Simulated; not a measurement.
# Si63Se defect cell: levels of theory, part 2 of 3

Aim: for Si63Se defect cell, compare levels of theory.

DFT LDA, scalar-relativistic, plane waves, PAW, and further levels as typed in the inputs.

### 3 Relaxing cell and atoms: PBE

Against the reference cell of the series, the lattice is replaced; atoms are rattled by 0.02 Å.

Input file input.yaml:

```yaml
crystal:
  lattice:
    - [10.9394, 0.0, 0.0]
    - [0.0, 10.9394, 0.0]
    - [0.0, 0.0, 10.9394]
  atoms:
    - { symbol: Se, position: [0.0030907101, -0.0008518518, 6.00036e-05] }
    - { symbol: Si, position: [0.0007450432, 0.2485576484, 0.2500037764] }
    - { symbol: Si, position: [0.2499983721, -0.0032080814, 0.2518605372] }
    - { symbol: Si, position: [0.2510978637, 0.2488565571, -0.0003136338] }
    - { symbol: Si, position: [0.1259238155, 0.1245221741, 0.1245561931] }
    - { symbol: Si, position: [0.1223431058, 0.3760139136, 0.3752264857] }
    - { symbol: Si, position: [0.3755017824, 0.1222091257, 0.378017898] }
    - { symbol: Si, position: [0.3752821645, 0.3742922099, 0.1287096591] }
    - { symbol: Si, position: [-8.29772e-05, -0.0026522089, 0.4992591406] }
    - { symbol: Si, position: [-0.0041836209, 0.2519185633, 0.7492385792] }
    - { symbol: Si, position: [0.2486424237, 0.0019607476, 0.7469814147] }
    - { symbol: Si, position: [0.2509789008, 0.2462257257, 0.4987894046] }
    - { symbol: Si, position: [0.1227983804, 0.1276728625, 0.6282289904] }
    - { symbol: Si, position: [0.124397748, 0.3765370738, 0.8746709392] }
    - { symbol: Si, position: [0.3760385613, 0.1236236225, 0.8718767223] }
    - { symbol: Si, position: [0.371703478, 0.375700444, 0.6291091743] }
    - { symbol: Si, position: [0.0004925528, 0.4990408896, 0.0034956558] }
    - { symbol: Si, position: [0.000433848, 0.7501854471, 0.2504617762] }
    - { symbol: Si, position: [0.2497579809, 0.4994341987, 0.2473765225] }
    - { symbol: Si, position: [0.2509170962, 0.7498267264, 0.0021812639] }
    - { symbol: Si, position: [0.1243257062, 0.621514672, 0.1248178865] }
    - { symbol: Si, position: [0.1281071856, 0.8742990052, 0.3733731158] }
    - { symbol: Si, position: [0.372817811, 0.6230803027, 0.3744511696] }
    - { symbol: Si, position: [0.3728426932, 0.8777380645, 0.124483271] }
    - { symbol: Si, position: [0.0001986368, 0.5026294669, 0.5027484478] }
    - { symbol: Si, position: [-0.0003889299, 0.7506069331, 0.7513438152] }
    - { symbol: Si, position: [0.2496474113, 0.4967493412, 0.7511969682] }
    - { symbol: Si, position: [0.251635103, 0.7507596442, 0.4983115259] }
    - { symbol: Si, position: [0.1246416123, 0.6239199228, 0.6244520518] }
    - { symbol: Si, position: [0.1273710353, 0.8777964598, 0.8762238664] }
    - { symbol: Si, position: [0.3760032454, 0.6262370495, 0.8749776182] }
    - { symbol: Si, position: [0.374861668, 0.8737684056, 0.6248978601] }
    - { symbol: Si, position: [0.5041317567, 0.0015888245, -0.0006254768] }
    - { symbol: Si, position: [0.4991371983, 0.2484194929, 0.250684444] }
    - { symbol: Si, position: [0.7507158449, -0.0026383927, 0.2508891442] }
    - { symbol: Si, position: [0.7489588601, 0.2526084084, 0.0002867506] }
    - { symbol: Si, position: [0.6281404466, 0.1241624279, 0.1244734924] }
    - { symbol: Si, position: [0.6255481258, 0.3769305415, 0.3760345768] }
    - { symbol: Si, position: [0.8727448051, 0.1253343889, 0.375040669] }
    - { symbol: Si, position: [0.8742155537, 0.373815099, 0.1281950148] }
    - { symbol: Si, position: [0.4992862744, -0.0015465613, 0.501164804] }
    - { symbol: Si, position: [0.500238812, 0.249861393, 0.751428418] }
    - { symbol: Si, position: [0.7508933313, 0.0006621753, 0.7517628032] }
    - { symbol: Si, position: [0.7505185594, 0.2488721101, 0.4993376561] }
    - { symbol: Si, position: [0.6240475303, 0.1253834252, 0.62302917] }
    - { symbol: Si, position: [0.6216498602, 0.3751611696, 0.8725565012] }
    - { symbol: Si, position: [0.8714312886, 0.1256825434, 0.8737000143] }
    - { symbol: Si, position: [0.8759070432, 0.3740294646, 0.622948768] }
    - { symbol: Si, position: [0.4977265343, 0.4990585823, -0.0004998132] }
    - { symbol: Si, position: [0.4984945059, 0.7494860634, 0.2471916151] }
    - { symbol: Si, position: [0.7500264895, 0.4967207548, 0.2496455814] }
    - { symbol: Si, position: [0.7512748306, 0.7519963413, 0.0031343223] }
    - { symbol: Si, position: [0.6221547111, 0.6263871423, 0.12720539] }
    - { symbol: Si, position: [0.6267927071, 0.8733009602, 0.3757528691] }
    - { symbol: Si, position: [0.8784006539, 0.6222626037, 0.3758708662] }
    - { symbol: Si, position: [0.8770335493, 0.8737264548, 0.1260658177] }
    - { symbol: Si, position: [0.4980421367, 0.4985150765, 0.4985061699] }
    - { symbol: Si, position: [0.5003515873, 0.7498336632, 0.7517443648] }
    - { symbol: Si, position: [0.7482809311, 0.4997599948, 0.7517570917] }
    - { symbol: Si, position: [0.751025243, 0.7475782194, 0.5012161612] }
    - { symbol: Si, position: [0.6241253307, 0.6257045844, 0.6255497201] }
    - { symbol: Si, position: [0.6272292244, 0.8752131012, 0.8716107723] }
    - { symbol: Si, position: [0.8724955487, 0.6263367358, 0.8745277322] }
    - { symbol: Si, position: [0.8770805146, 0.8754999156, 0.6236305177] }
scf:
  occupations: { method: gaussian, width: 0.05 }
output:
  forces: true
  stress: false
  eigenvalues: true
hamiltonian:
  xc: pbe
kpoints:
  mp_grid: { grid: [2, 2, 2], shift: [0.5, 0.5, 0.5] }
relax:
  f_tol: 0.015
  max_steps: 60
  cell: { stress_tol: 0.05, fix: [shape] }
```

On the command line:

```
$ dft run input.yaml --threads 8 --pin off --max-ram 24576MiB --backend cpu --events-out ev --progress --plain --runs-dir out
```

Log:

```text
Warning: RAYON_NUM_THREADS=8 ignored (pool sized by the plan → 8); use --threads N
Engine: dft, x86_64-unknown-linux-gnu
Pseudopotentials: kind: paw
Pseudopotential: Se, paw, valence charge 16, recommended cutoff 420 eV (normal), Se.paw
Pseudopotential: Si, paw, valence charge 4, recommended cutoff 420 eV (normal), Si.paw
Functional definition: PBE
  parameter kappa = 0.804
  parameter beta = 0.06672455060314922
  exchange = pbe_x(kappa = kappa, mu = beta*pi^2/3)
  correlation = pbe_c(beta = beta)
Crystal: 64 atoms, lattice volume = 1309.123 Å³
Basis set: ecut = 420 eV, 25677 PW (Γ), exchange–correlation on 150×150×150 points (8 copies of the dense FFT grid, shifted against one another)
Bands: 198, of which v1, the nominal top of the filled ones, is band 134 counted from 1 (133 counted from 0)
Symmetry: 1 space group operations
Space group: P1 (ITA 1), of the structure as read, at distance tolerance 1.1e-4 Å
k-points: 4 of 8 (time reversal used)
Non-local potential: Se, projectors of the file, l = 0: 2, l = 1: 2, l = 2: 3, l = 3: 1
Non-local potential: Si, projectors of the file, l = 0: 2, l = 1: 2, l = 2: 2
PAW form: soft (Blöchl's): semilocal exchange-correlation on the pseudo side does not see the compensation charge
PAW one-centre angular grid: Se, 590 points (default); XC on 64 Gauss nodes
PAW one-centre angular grid: Si, 110 points (default); XC on 64 Gauss nodes
Initial density: superposition of atomic densities (neutral atoms: chi_scale 0, normalization atom), corrected by the library's trained network
Initial wavefunctions: pseudopotential atomic-orbital guess
Functional: x = pbe(κ = 0.804, μ = 0.2195149727645171), c = pbe(β = 0.06672455060314922)
SCF iter   1: F=—  HF=-45522.843235 eV  |F-HF|=—  |Δ(HF+E_count)|=         —  Δρ=2.38e-3  dr2=2.21e-1  ethr=1.77e-3  ⟨swp⟩=6.8  Hψ=3936  notcnv=0  defer=50
preconditioner: auto → Resta (q_TF=auto, 2.095 Å⁻¹)  ε∞=5.4  [insulator: Δε(μ)=0.331 eV  Ē_g=7.833 eV  σ=0.050 eV  W_gap=1.00  n_scr=202 (ndim 8)  ℏωp=16.5 eV  f_vac=0.000  D(μ)=0.00/eV (n_scr^D=0)  ε∞_Penn≈5.4]
SCF iter   2: F=—  HF=-45522.815570 eV  |F-HF|=—  |Δ(HF+E_count)|=   2.77e-2  Δρ=1.14e-3  dr2=2.69e-2  ethr=8.25e-5  ⟨swp⟩=2.0  Hψ=916  notcnv=0  defer=122
SCF iter   3: F=—  HF=-45522.812060 eV  |F-HF|=—  |Δ(HF+E_count)|=   3.51e-3  Δρ=4.38e-4  dr2=4.28e-3  ethr=1.00e-5  ⟨swp⟩=2.0  Hψ=1096  notcnv=0  defer=122
SCF iter   4: F=—  HF=-45522.811850 eV  |F-HF|=—  |Δ(HF+E_count)|=   2.10e-4  Δρ=1.12e-4  dr2=2.70e-4  ethr=1.60e-6  ⟨swp⟩=2.0  Hψ=1096  notcnv=0  defer=122
SCF iter   5: F=—  HF=-45522.811907 eV  |F-HF|=—  |Δ(HF+E_count)|=   5.69e-5  Δρ=4.55e-5  dr2=3.92e-5  ethr=1.01e-7  ⟨swp⟩=2.0  Hψ=1096  notcnv=0  defer=122
SCF iter   6: F=—  HF=-45522.811103 eV  |F-HF|=—  |Δ(HF+E_count)|=   8.04e-4  Δρ=1.33e-5  dr2=3.01e-6  ethr=1.46e-8  ⟨swp⟩=2.0  Hψ=1328  notcnv=0  defer=191
SCF iter   7: F=—  HF=-45522.811106 eV  |F-HF|=—  |Δ(HF+E_count)|=   3.00e-6  Δρ=3.11e-6  dr2=3.74e-7  ethr=1.12e-9  ⟨swp⟩=2.0  Hψ=1096  notcnv=0  defer=191
SCF iter   8: F=-45522.811106 eV  HF=-45522.811106 eV  |F-HF|=6.50e-9  |Δ(HF+E_count)|=   1.34e-7  Δρ=8.17e-7  dr2=2.49e-8  ethr=3.73e-11  ⟨swp⟩=15.5  Hψ=4797  notcnv=0
SCF 1 converged in 8 iterations: F = -45522.811106 eV  dr2 = 2.49e-8
relax step   1: F+E_penalty+E_count = -45522.81110633 eV  Δ(F+E_penalty+E_count) = +0.000e0 eV  max|allowed force component| = 1.440e0 eV/Å  Δτ_max = 0.0000 Å  P = +0.350 GPa  Ω = 1309.123 Å³  fix = [alpha, beta, gamma, b/a, c/a]  reactions: b/a -0.035, c/a +0.003 GPa; alpha -0.031, beta +0.175, gamma -0.055 GPa/rad  (8 SCF iters, dr2 threshold 1.00e-7 eV, accepted)
[... 12 lines left out ...]
relax step   2: F+E_penalty+E_count = -45523.75300899 eV  Δ(F+E_penalty+E_count) = -9.419e-1 eV  max|allowed force component| = 3.775e-1 eV/Å  Δτ_max = 0.1413 Å  P = +0.083 GPa  Ω = 1311.915 Å³  energy of the carried Pulay correction = -3.711e-4 eV  fix = [alpha, beta, gamma, b/a, c/a]  reactions: b/a -0.005, c/a +0.002 GPa; alpha +0.021, beta +0.014, gamma -0.001 GPa/rad  (6 SCF iters, dr2 threshold 6.40e-6 eV, accepted)
[... 20 lines left out ...]
relax step   4: F+E_penalty+E_count = -45523.84126387 eV  Δ(F+E_penalty+E_count) = -6.489e-4 eV  max|allowed force component| = 2.062e-3 eV/Å  Δτ_max = 0.0059 Å  P = -0.004 GPa  Ω = 1313.705 Å³  energy of the carried Pulay correction = -6.087e-4 eV  fix = [alpha, beta, gamma, b/a, c/a]  reactions: b/a -0.000, c/a +0.000 GPa; alpha +0.000, beta +0.000, gamma -0.000 GPa/rad  (6 SCF iters, dr2 threshold 4.27e-8 eV, accepted)
[... 9 lines left out ...]
relax step   5: F+E_penalty+E_count = -45523.84197891 eV  Δ(F+E_penalty+E_count) = -7.150e-4 eV  max|allowed force component| = 2.066e-3 eV/Å  Δτ_max = 0.0000 Å  P = -0.003 GPa  Ω = 1313.705 Å³  fix = [alpha, beta, gamma, b/a, c/a]  reactions: b/a -0.000, c/a +0.000 GPa; alpha +0.000, beta +0.000, gamma -0.000 GPa/rad  stress off target by 3.16e-3 GPa on what of the cell is left free  SCF on the basis re-selected at this cell (its energy is not comparable with the rows above)  (5 SCF iters)
[... 1 line left out ...]
SCF converged after 5 iterations
Free energy (F): -45523.841979 eV
Harris-Foulkes:  -45523.841979 eV  (|F-HF|=4.95e-10)
Internal energy: -45523.841979 eV  (E = F + TS)
E sigma→0 (E₀):  -45523.841979 eV
Fermi energy:    6.768346 eV
--- Per-component energies (eV) ---
  E_band       = -167.131649
  E_kinetic    = 2641.068269
  E_local      = -5361.962230  (includes V_loc(G=0)·N_el)
  E_nonlocal   = 1033.994925
  E_hartree    = 2243.607361
  E_xc         = -3572.418767
  E_vxc        = -3031.629706  (∫ρ·V_xc dr)
  E_paw        = -34214.760747  (= ΣΔE_a)
  E_vpaw       = 64.182451  (= ΣTr[D̂ρ^β])
  E_aug_tail   = -0.000237  (compensation charges beyond the density's cutoff)
  E_ewald      = -8293.370553
  E_smearing   = -0.000000  (= −TS)
  E_closure    = 0.000000  (closes the sum)
  Σ components = -45523.841979   (vs F -45523.841979, Δ=0.00e0)
--- Forces (eV/Å), atoms counted from 1 ---
  atom   1  Se    -0.00029756    -0.00041032     0.00028561
  atom   2  Si     0.00206558    -0.00016507    -0.00040851
  atom   3  Si    -0.00057822     0.00085779    -0.00044887
  atom   4  Si    -0.00029337     0.00019835     0.00132147
  atom   5  Si    -0.00112306    -0.00114913    -0.00138766
  atom   6  Si    -0.00071850     0.00030131     0.00014056
  atom   7  Si    -0.00009717     0.00023121    -0.00069959
  atom   8  Si     0.00017214    -0.00037844    -0.00061660
  atom   9  Si     0.00002424     0.00027681    -0.00032947
  atom  10  Si    -0.00017896    -0.00012418     0.00025348
  atom  11  Si    -0.00022872    -0.00109429     0.00042633
  atom  12  Si     0.00003570    -0.00008554    -0.00007271
  atom  13  Si     0.00006440    -0.00041847    -0.00020437
  atom  14  Si    -0.00033444    -0.00021513    -0.00008869
  atom  15  Si    -0.00067168    -0.00007149     0.00021505
  atom  16  Si    -0.00018163    -0.00050037     0.00032295
  atom  17  Si    -0.00008509    -0.00007624    -0.00029362
  atom  18  Si    -0.00046968     0.00004917     0.00014563
  atom  19  Si     0.00031885    -0.00054593     0.00035360
  atom  20  Si    -0.00087598     0.00040017    -0.00105042
  atom  21  Si    -0.00014042     0.00004118     0.00050306
  atom  22  Si    -0.00030683    -0.00028868     0.00034567
  atom  23  Si    -0.00033954     0.00041501    -0.00047202
  atom  24  Si     0.00013797    -0.00017373    -0.00010785
  atom  25  Si    -0.00044728    -0.00068658    -0.00016655
  atom  26  Si     0.00157861     0.00030970     0.00060787
  atom  27  Si    -0.00014380     0.00049288     0.00038343
  atom  28  Si     0.00045638    -0.00010875     0.00044019
  atom  29  Si    -0.00034170     0.00002347    -0.00003555
  atom  30  Si    -0.00069536     0.00072228     0.00096914
  atom  31  Si     0.00045859     0.00012902     0.00028425
  atom  32  Si    -0.00029744     0.00046434     0.00028270
  atom  33  Si     0.00073746     0.00011632    -0.00006705
  atom  34  Si    -0.00069865    -0.00028072     0.00024230
  atom  35  Si     0.00074094    -0.00093723    -0.00058691
  atom  36  Si    -0.00030235    -0.00019450    -0.00171325
  atom  37  Si    -0.00017094     0.00009280     0.00038194
  atom  38  Si     0.00045273    -0.00080591    -0.00067509
  atom  39  Si    -0.00000903    -0.00002755    -0.00024321
  atom  40  Si    -0.00025448     0.00032705     0.00011133
  atom  41  Si     0.00032358    -0.00062089    -0.00077903
  atom  42  Si     0.00028963    -0.00029921     0.00019017
  atom  43  Si     0.00028096     0.00147025     0.00048380
  atom  44  Si    -0.00006775     0.00026024     0.00020014
  atom  45  Si     0.00039018    -0.00054174    -0.00007905
  atom  46  Si    -0.00001206    -0.00001232     0.00072231
  atom  47  Si     0.00072200    -0.00092401     0.00150183
  atom  48  Si     0.00033978     0.00010809    -0.00002745
  atom  49  Si     0.00024676     0.00042979     0.00010881
  atom  50  Si    -0.00007071     0.00010566     0.00045438
  atom  51  Si     0.00026519     0.00066607     0.00041078
  atom  52  Si     0.00001858     0.00012399     0.00000443
  atom  53  Si    -0.00049712    -0.00083540    -0.00042693
  atom  54  Si    -0.00039460     0.00063644     0.00082567
  atom  55  Si     0.00001497     0.00008490     0.00007131
  atom  56  Si     0.00172595     0.00185702    -0.00168103
  atom  57  Si    -0.00010684     0.00015602    -0.00012687
  atom  58  Si    -0.00061023    -0.00027320    -0.00008124
  atom  59  Si     0.00042652     0.00032248     0.00036526
  atom  60  Si     0.00024902    -0.00041910    -0.00080716
  atom  61  Si     0.00035925     0.00036290     0.00054498
  atom  62  Si    -0.00041440     0.00009873    -0.00001329
  atom  63  Si     0.00013117     0.00024112     0.00011068
  atom  64  Si    -0.00057171     0.00029213    -0.00032138
  max |Σ_I F_I| component: 5.68e-7 eV/Å
--- Stress (GPa, compression-positive) ---
       -0.003175       0.000257      -0.000031
        0.000257      -0.003298      -0.000296
       -0.000031      -0.000296      -0.002999
  P = ⅓ Tr σ = -0.0032 GPa (-0.032 kbar)
--- Band table (eV) ---
[... 4 lines left out ...]
--- Relaxed structure (4 steps of the walk, 4 accepted, 1 SCFs on fresh bases) ---
  F+E_penalty+E_count = -45523.84197891 eV   max|allowed force component| = 2.066e-3 eV/Å   (the final SCF, on the basis selected at the relaxed cell)
  cell:  # Å, volume = 1313.7046 Å³
    - [10.952146271665955, 5.337246204104084e-145, -9.080477978488737e-145]
    - [5.337246204104084e-145, 10.952146271665955, -1.0380193501786658e-144]
    - [-9.080477978488737e-145, -1.0380193501786658e-144, 10.952146271665955]
  atoms:
    - { symbol: Se, position: [-5.9174888895196734e-5, -0.00032786858339716937, 0.00024250047895933689] }
    - { symbol: Si, position: [-0.0014470477949668039, 0.25122070083691717, 0.2518042065575976] }
    - { symbol: Si, position: [0.2515103193207178, -0.0016916689813957727, 0.2517994189245454] }
    - { symbol: Si, position: [0.25150335890336156, 0.25122040871145207, -0.0011403351358273027] }
    - { symbol: Si, position: [0.1350836190577922, 0.13481806733455975, 0.1353864562727456] }
    - { symbol: Si, position: [0.12507188780593098, 0.37485921409692424, 0.3754168461028861] }
    - { symbol: Si, position: [0.3751450332658162, 0.12479989054126898, 0.37543729972048606] }
    - { symbol: Si, position: [0.3751250691168387, 0.3748616062068367, 0.12536846517160866] }
    - { symbol: Si, position: [-5.6704501065653214e-5, -0.0003372124482290345, 0.5002401977746112] }
    - { symbol: Si, position: [0.0012989387917945008, 0.2512318168330123, 0.7486723807598333] }
    - { symbol: Si, position: [0.2514948285872086, 0.0010387913309444204, 0.7486652314403627] }
    - { symbol: Si, position: [0.2500398773725162, 0.24977150339020895, 0.4998455787000972] }
    - { symbol: Si, position: [0.12525808525966556, 0.1250010639342794, 0.6247337500396699] }
    - { symbol: Si, position: [0.12526549674537785, 0.3751641332384597, 0.8749093152141686] }
    - { symbol: Si, position: [0.375443102438617, 0.1249853062587708, 0.8749025745261733] }
    - { symbol: Si, position: [0.3748380915918283, 0.37457164917083974, 0.6253241536529504] }
    - { symbol: Si, position: [-5.877696434814765e-5, 0.4996633170046054, 0.0002307075514967763] }
    - { symbol: Si, position: [0.0013052436341271605, 0.7481099366121525, 0.2517895147823098] }
    - { symbol: Si, position: [0.25002721045569215, 0.4992965461897784, 0.25032081723743255] }
    - { symbol: Si, position: [0.2515046915152623, 0.7481139579810062, 0.0015913498534287558] }
    - { symbol: Si, position: [0.1252571704252282, 0.6241802046742034, 0.1255376796630427] }
    - { symbol: Si, position: [0.12526278996604948, 0.8743538125058689, 0.37572238529432167] }
    - { symbol: Si, position: [0.3748327672704492, 0.6247649455718552, 0.37512866498999264] }
    - { symbol: Si, position: [0.3754346642755436, 0.874348797126638, 0.12555548132720648] }
    - { symbol: Si, position: [-5.14251562197336e-5, 0.4996752512840025, 0.5002324502380291] }
    - { symbol: Si, position: [-0.0014377004586668617, 0.7480989511413139, 0.7486796899400331] }
    - { symbol: Si, position: [0.25004056261668584, 0.5000447251432752, 0.7501248732134417] }
    - { symbol: Si, position: [0.2500345181378707, 0.7495711622403148, 0.5006053093011812] }
    - { symbol: Si, position: [0.12507474657598802, 0.6244814322586241, 0.6250430119982777] }
    - { symbol: Si, position: [0.135066113174305, 0.864539935215144, 0.8650945025408796] }
    - { symbol: Si, position: [0.37513094081141823, 0.6244698673128027, 0.8750955462686266] }
    - { symbol: Si, position: [0.37513076735396744, 0.8745287527743684, 0.6250413990563577] }
    - { symbol: Si, position: [0.49993398933472466, -0.0003366760402085418, 0.00022960607683858512] }
    - { symbol: Si, position: [0.49956473022019743, 0.24977388753956253, 0.25033291640025523] }
    - { symbol: Si, position: [0.7483605237627174, 0.0010385517375136794, 0.2518022879376696] }
    - { symbol: Si, position: [0.7483902993955995, 0.25121815198682357, 0.001601112840554401] }
    - { symbol: Si, position: [0.6244374967822313, 0.12498908783568007, 0.1255471693419285] }
    - { symbol: Si, position: [0.6250388870618147, 0.3745738299532395, 0.37513788430084544] }
    - { symbol: Si, position: [0.8746090502747405, 0.12497794693783201, 0.3757439312315109] }
    - { symbol: Si, position: [0.8746220655242684, 0.37515916922407705, 0.12555237606923617] }
    - { symbol: Si, position: [0.4999416893055288, -0.0003325072276295842, 0.5002489167759117] }
    - { symbol: Si, position: [0.5003150630409265, 0.2497745743483845, 0.7501286709996511] }
    - { symbol: Si, position: [0.7483807982864806, -0.0017132772713290784, 0.7486701832515853] }
    - { symbol: Si, position: [0.7498355061278761, 0.24976618299850098, 0.5006158845418432] }
    - { symbol: Si, position: [0.6247466658443687, 0.12480324924895438, 0.6250504936180149] }
    - { symbol: Si, position: [0.624748674224982, 0.3748519437586725, 0.8750994361818826] }
    - { symbol: Si, position: [0.8648069692656994, 0.13479404326213978, 0.8650877020486522] }
    - { symbol: Si, position: [0.8748072265030601, 0.37486284034485795, 0.6250330828024439] }
    - { symbol: Si, position: [0.49993783135210706, 0.4996606417258325, 0.0002325666279138111] }
    - { symbol: Si, position: [0.5003164977021796, 0.749562804062861, 0.25032778772776143] }
    - { symbol: Si, position: [0.749839153794784, 0.5000411604265791, 0.25032794502623334] }
    - { symbol: Si, position: [0.7483840360997275, 0.748101424310527, -0.0011257957908231751] }
    - { symbol: Si, position: [0.6247482978945911, 0.6244752953076351, 0.12536560387768259] }
    - { symbol: Si, position: [0.6247397244698415, 0.8745280120731005, 0.3754251469632959] }
    - { symbol: Si, position: [0.8748084802196046, 0.6244727242231928, 0.3754219869043284] }
    - { symbol: Si, position: [0.8647780235378367, 0.8645194514289668, 0.1353951502046861] }
    - { symbol: Si, position: [0.49993524284524826, 0.49967079921270724, 0.5002286653085474] }
    - { symbol: Si, position: [0.49956487548752593, 0.7495670667323598, 0.7501358210428398] }
    - { symbol: Si, position: [0.7498266946711514, 0.49927776212419295, 0.7501212521957121] }
    - { symbol: Si, position: [0.7498388935226225, 0.7495673409945913, 0.49985365715444563] }
    - { symbol: Si, position: [0.6250337536921954, 0.6247674435461946, 0.6253260632511611] }
    - { symbol: Si, position: [0.6244485664045514, 0.874339834709016, 0.8749185858653623] }
    - { symbol: Si, position: [0.8746067839399129, 0.6241535455532865, 0.8749096435648601] }
    - { symbol: Si, position: [0.8746246410050142, 0.8743364574244803, 0.6247368700002448] }
```

Run time: 4.7 min. Hardware: 8 threads of Intel Xeon at 2.50GHz (Skylake/Cascade Lake), shared host; peak memory 4.7 GiB.

Step by step:

```csv
step,E - E(step 1) (eV/cell),largest force component (eV/Å),pressure (GPa),volume (Å³)
1,0.0000,1.4396,0.35,1309.12
2,-0.9419,0.3775,0.08,1311.91
3,-1.0295,0.0261,0.02,1313.25
4,-1.0302,0.0021,0.00,1313.70
5,-1.0309,0.0021,0.00,1313.70
```

Step 1 is the start. Step 5 repeats the geometry before it on a plane-wave basis chosen anew for that cell, so its energy need not be comparable with the rows above.

|  | before | after | change |
| --- | --- | --- | --- |
| a (Å) | 10.939 | 10.952 | +0.1 % |
| b (Å) | 10.939 | 10.952 | +0.1 % |
| c (Å) | 10.939 | 10.952 | +0.1 % |
| volume (Å³/atom) | 20.46 | 20.53 | +0.3 % |
| shortest distance (Å) | 2.307 | 2.342 | +1.6 % |
| space group (0.01 Å) | P1 | P-43m | changed |

[end of part 2 of 3]
